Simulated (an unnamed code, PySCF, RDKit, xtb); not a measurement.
# AlSi2PH6: a search for the lowest isomer, part 3 of 3

Task: start from the formula AlSi2PH6, draw up candidate structures, narrow them down in stages, and characterise the one that lies lowest at 600 K.

xtb, the unnamed code and PySCF; isolated molecules.

## 16. Electronic excitations (TD-CAM-B3LYP/def2-SVPD)

An in-house driver calls PySCF's response routines at TD-CAM-B3LYP/def2-SVPD; it has no typed input.

Standard output:

```text
coarse grid: 10216 points
cycle   1  E = -1165.8369042347  dE =  1.964e-02  |g| = 1.937e-01  |ddm| = 3.335e+00
cycle   2  E = -1165.8499524094  dE = -1.305e-02  |g| = 1.110e-01  |ddm| = 6.103e-01
cycle   3  E = -1165.8544012543  dE = -4.449e-03  |g| = 4.414e-02  |ddm| = 2.773e-01
cycle   4  E = -1165.8552196500  dE = -8.184e-04  |g| = 1.059e-02  |ddm| = 1.107e-01
cycle   5  E = -1165.8552684013  dE = -4.875e-05  |g| = 3.553e-03  |ddm| = 2.715e-02
cycle   6  E = -1165.8552740978  dE = -5.696e-06  |g| = 5.617e-04  |ddm| = 8.915e-03
final grid: 79904 points
cycle   7  E = -1166.0004550746  dE = -3.960e-06  |g| = 5.616e-04  |ddm| = 2.062e-02
cycle   8  E = -1166.0004551668  dE = -9.227e-08  |g| = 3.507e-04  |ddm| = 2.766e-03
cycle   9  E = -1166.0004552123  dE = -4.548e-08  |g| = 1.224e-04  |ddm| = 8.791e-04
cycle  10  E = -1166.0004552200  dE = -7.647e-09  |g| = 3.344e-05  |ddm| = 3.155e-04
cycle  11  E = -1166.0004552208  dE = -8.722e-10  |g| = 1.170e-05  |ddm| = 1.454e-04
converged SCF energy = -1166.0004552208

Static polarisability (au): isotropic 120.491, principal 99.627 122.421 139.426

Singlet excitations
state   eV       nm        f      main configurations
  1   4.2737    290.1   0.02778   H->L 0.48, H-1->L 0.46
  2   4.8512    255.6   0.11402   H-1->L 0.42, H->L 0.38
  3   5.2088    238.0   0.04007   H->L+2 0.56, H->L+1 0.26
  4   5.3507    231.7   0.00485   H-1->L+2 0.53, H-1->L+1 0.36
  5   5.4576    227.2   0.05615   H->L+1 0.62, H->L+2 0.25
  6   5.7208    216.7   0.09272   H-2->L 0.41, H-1->L+1 0.25, H-3->L 0.14
  7   5.9004    210.1   0.09775   H-1->L+2 0.26, H-1->L+1 0.25, H-2->L 0.25
  8   6.0912    203.5   0.00823   H->L+3 0.44, H-4->L 0.28

Triplet excitations (Tamm-Dancoff, eV): 3.1375 3.6628 4.6756
```

The roots found:

| excited state | energy (eV) | strength |
| --- | --- | --- |
| 1 | 4.274 | 0.0278 |
| 2 | 4.851 | 0.1140 |
| 3 | 5.209 | 0.0401 |
| 4 | 5.351 | 0.0049 |
| 5 | 5.458 | 0.0561 |
| 6 | 5.721 | 0.0927 |
| 7 | 5.900 | 0.0978 |
| 8 | 6.091 | 0.0082 |

## 17. NMR shieldings (GIAO PBE0/pcSseg-1)

An in-house driver calls PySCF's response routines at GIAO PBE0/pcSseg-1; it has no typed input.

Standard output:

```text
coarse grid: 10216 points
cycle   1  E = -1165.7946823780  dE =  2.887e-02  |g| = 1.767e-01  |ddm| = 3.008e+00
cycle   2  E = -1165.7962354325  dE = -1.553e-03  |g| = 1.499e-01  |ddm| = 5.185e-01
cycle   3  E = -1165.8030333670  dE = -6.798e-03  |g| = 6.584e-02  |ddm| = 3.451e-01
cycle   4  E = -1165.8046803746  dE = -1.647e-03  |g| = 1.227e-02  |ddm| = 1.239e-01
cycle   5  E = -1165.8047277099  dE = -4.734e-05  |g| = 5.630e-03  |ddm| = 2.955e-02
cycle   6  E = -1165.8047400644  dE = -1.235e-05  |g| = 6.559e-04  |ddm| = 1.085e-02
cycle   7  E = -1165.8047402041  dE = -1.397e-07  |g| = 1.527e-04  |ddm| = 1.456e-03
final grid: 79904 points
cycle   8  E = -1165.8262305361  dE = -8.940e-06  |g| = 2.774e-03  |ddm| = 1.716e-02
cycle   9  E = -1165.8262279730  dE =  2.563e-06  |g| = 3.535e-03  |ddm| = 8.766e-03
cycle  10  E = -1165.8262322375  dE = -4.264e-06  |g| = 6.692e-04  |ddm| = 6.607e-03
cycle  11  E = -1165.8262324303  dE = -1.928e-07  |g| = 9.215e-05  |ddm| = 1.346e-03
cycle  12  E = -1165.8262324332  dE = -2.939e-09  |g| = 1.945e-05  |ddm| = 1.825e-04
cycle  13  E = -1165.8262324334  dE = -1.437e-10  |g| = 5.670e-06  |ddm| = 4.274e-05
converged SCF energy = -1165.8262324334

GIAO shielding tensors (ppm)
atom      isotropic    diamagn.    paramagn.     s11        s22        s33       span
  0 Al     398.231     793.772    -395.541    363.119    407.938    423.634     60.515
  1 P      753.567     970.435    -216.869    558.903    714.901    986.896    427.992
  2 Si     533.967     881.389    -347.422    410.089    502.042    689.769    279.680
  3 Si     383.905     881.779    -497.874    315.416    410.585    425.715    110.299
  4 H       26.445      27.355      -0.910     22.876     23.847     32.613      9.737
  5 H       27.391      27.793      -0.403     23.763     24.563     33.845     10.081
  6 H       29.542      31.081      -1.540     23.273     25.091     40.260     16.986
  7 H       27.443      29.137      -1.693     23.020     23.800     35.510     12.490
  8 H       26.369      29.772      -3.403     22.054     23.061     33.991     11.938
  9 H       31.313      32.482      -1.169     22.443     25.004     46.492     24.048
```

Isotropic shieldings (absolute, not shifts):

| atoms | shielding (ppm) |
| --- | --- |
| Al1 | 398.2 |
| P2 | 753.6 |
| Si3 | 534.0 |
| Si4 | 383.9 |
| H5 | 26.45 |
| H6 | 27.39 |
| H7 | 29.54 |
| H8 | 27.44 |
| H9 | 26.37 |
| H10 | 31.31 |

## 18. The cation at the same geometry (PBE0/def2-TZVPD)

Contents of input.yaml:

```yaml
crystal:
  periodic: [false, false, false]
  atoms:
    - {symbol: Al, position_ang: [-1.885569, 3.414307, 0.461100]}
    - {symbol: P, position_ang: [-0.213338, 1.993652, -0.681090]}
    - {symbol: Si, position_ang: [-1.201436, 1.363454, 1.618850]}
    - {symbol: Si, position_ang: [0.991693, 1.080975, 1.014277]}
    - {symbol: H, position_ang: [-3.315029, 3.367233, -0.226048]}
    - {symbol: H, position_ang: [-1.104008, 4.713815, 0.927215]}
    - {symbol: H, position_ang: [-1.824438, 0.059430, 1.189736]}
    - {symbol: H, position_ang: [2.030388, 2.041522, 1.471451]}
    - {symbol: H, position_ang: [1.542025, -0.261227, 0.679262]}
    - {symbol: H, position_ang: [-0.784857, 0.823891, -1.256801]}
basis:
  gaussian: {orbitals: def2-TZVPD}
total_charge: 1
magnetization: {spin_polarized: true, initial_magnetization: 1}
hamiltonian: {xc: {name: PBE0}}
```

On the command line:

```bash
$ dft run input.yaml --threads 2 --pin off --max-ram 4350MiB --events-out events.jsonl --progress --plain --runs-dir runs
```

Standard output, cut to the lines that bear on the results:

```text
Warning: RAYON_NUM_THREADS=2 ignored (pool sized by the plan → 2); use --threads N
[... 2 set-up lines as earlier in the session ...]
[...]
1484 factors; their error is unknown
[...]
mean field -31717.19153962 eV, -1165.5852903964 hartree, gradient 1.3e-5 eV, S^2 0.763225; 4 other end points of the search recorded, 0 dependent functions left out
reference -31717.19157843 eV, -1165.5852918229 hartree; 31, 30 occupied and 195, 196 virtual orbitals, 1484 factors
Total energy: -31717.19157843 eV, -1165.5852918229 hartree
```

Wall time 24 s (2 threads of Intel Xeon 6975P-C (Granite Rapids), shared host); peak memory 1.3 GiB.

Difference from the parent: 8.82 eV.

## 19. The anion at the same geometry (PBE0/def2-TZVPD)

input.yaml: that of step 18 with these lines changed.

```diff
@@ -14,5 +14,11 @@
 basis:
-  gaussian: {orbitals: def2-TZVPD}
-total_charge: 1
-magnetization: {spin_polarized: true, initial_magnetization: 1}
-hamiltonian: {xc: {name: PBE0}}
+  gaussian:
+    orbitals: def2-TZVPD
+total_charge: -1
+magnetization:
+  spin_polarized: true
+  initial_magnetization: 1
+hamiltonian:
+  xc: pbe0
+scf:
+  lower_state_search: "off"
```

On the command line:

```bash
$ dft run input.yaml --threads 2 --pin off --max-ram 4350MiB --events-out events.jsonl --progress --plain --runs-dir runs
```

Standard output, cut to the lines that bear on the results:

```text
Warning: RAYON_NUM_THREADS=2 ignored (pool sized by the plan → 2); use --threads N
[... 2 set-up lines as earlier in the session ...]
[...]
1484 factors; their error is unknown
[...]
mean field -31726.40556407 eV, -1165.9238995496 hartree, gradient 5.7e-6 eV, S^2 0.759066; 0 other end points of the search recorded, 0 dependent functions left out
reference -31726.40561814 eV, -1165.9239015366 hartree; 32, 31 occupied and 194, 195 virtual orbitals, 1484 factors
Total energy: -31726.40561814 eV, -1165.9239015366 hartree
Checks for a lower state left out: stability, starts, cluster_reference, orbital_swaps, neighbouring_geometries, increment
```

It took 6.3 s on 2 threads of Intel Xeon 6975P-C (Granite Rapids), shared host; peak memory 0.81 GiB.

Parent less the species with the added electron: 0.39 eV.

## 20. The triplet at the same geometry (PBE0/def2-TZVPD)

input.yaml: that of step 19 with these lines changed.

```diff
@@ -16,9 +16,6 @@
     orbitals: def2-TZVPD
-total_charge: -1
 magnetization:
   spin_polarized: true
-  initial_magnetization: 1
+  initial_magnetization: 2
 hamiltonian:
   xc: pbe0
-scf:
-  lower_state_search: "off"
```

On the command line:

```bash
$ dft run input.yaml --threads 2 --pin off --max-ram 4350MiB --events-out events.jsonl --progress --plain --runs-dir runs
```

Standard output, cut to the lines that bear on the results:

```text
Warning: RAYON_NUM_THREADS=2 ignored (pool sized by the plan → 2); use --threads N
[... 2 set-up lines as earlier in the session ...]
[...]
1484 factors; their error is unknown
[...]
mean field -31722.98292841 eV, -1165.7981200088 hartree, gradient 2.0e-5 eV, S^2 2.012262; 4 other end points of the search recorded, 0 dependent functions left out
reference -31722.98297562 eV, -1165.7981217440 hartree; 32, 30 occupied and 194, 196 virtual orbitals, 1484 factors
Total energy: -31722.98297562 eV, -1165.7981217440 hartree
```

Wall time 14 s (2 threads of Intel Xeon 6975P-C (Granite Rapids), shared host); peak memory 0.91 GiB.

It lies 3.03 eV above the singlet.

## 21. What came out

This closing draws on all 3 parts.

```
                                                     quantity                                                                                value
                                       lowest structure found                                               [AlH2]1[SiH][SiH2][PH]1 ‡, singlet, C1
                                                next finalist                           [AlH2]/[P]=[SiH]\[SiH3], singlet, 3.6 kcal/mol higher in G
                    share at equilibrium, among the finalists                                                                               93.6 %
                                                       funnel  97 starts, 77 minima at GFN2-xTB, 20 screening runs, 5 rescued, 6 relaxed, 3 ranked
harmonic wavenumbers, lowest and highest (r2SCAN-D4/def2-SVP)                                                                    104 and 2431 cm⁻¹
                          rotational constants, same geometry                                                        0.1307, 0.06802, 0.05215 cm⁻¹
                              dipole moment (PBE0/def2-TZVPD)                                                                               2.10 D
                                HOMO energy (PBE0/def2-TZVPD)                                                                             -7.12 eV
                                LUMO energy (PBE0/def2-TZVPD)                                                                             -1.88 eV
                              HOMO–LUMO gap (PBE0/def2-TZVPD)                                                                              5.24 eV
                   lowest excitation (TD-CAM-B3LYP/def2-SVPD)                                                                  4.27 eV (f = 0.028)
                 strongest of the states computed, same level                                                                  4.85 eV (f = 0.114)
          lowest triplet excitation, same level, Tamm-Dancoff                                                                              3.14 eV
                                   vertical ionisation energy                                                                              8.82 eV
                                   vertical electron affinity                                                                              0.39 eV
                                vertical triplet less singlet                                                                             +3.03 eV
```

`[AlH2]1[SiH][SiH2][PH]1` ‡ comes out lowest. Among the finalists first place is clear (3.6 kcal/mol); structures outside the list aren't covered. r2SCAN-D4/def2-SVP, r2SCAN-D4/def2-SVP, relaxed and MP2/def2-SVP already put its bonding pattern lowest among the structures in one piece; HF/def2-SVP favours the singlet [AlH2]/[P]=[SiH]\[SiH3]. 31 minima inside the window were never screened. Lowest found is not proven lowest: the search is finite, and each finalist counts with one conformer. Patterns outside the rules of the enumeration were met only by chance. The lowest isomer need not be the one that is made and kept in a bottle, which depends on barriers.

‡ marks the bonded skeleton alone, with all bonds drawn single: no Lewis structure was assigned that passes a check against the bond lengths.
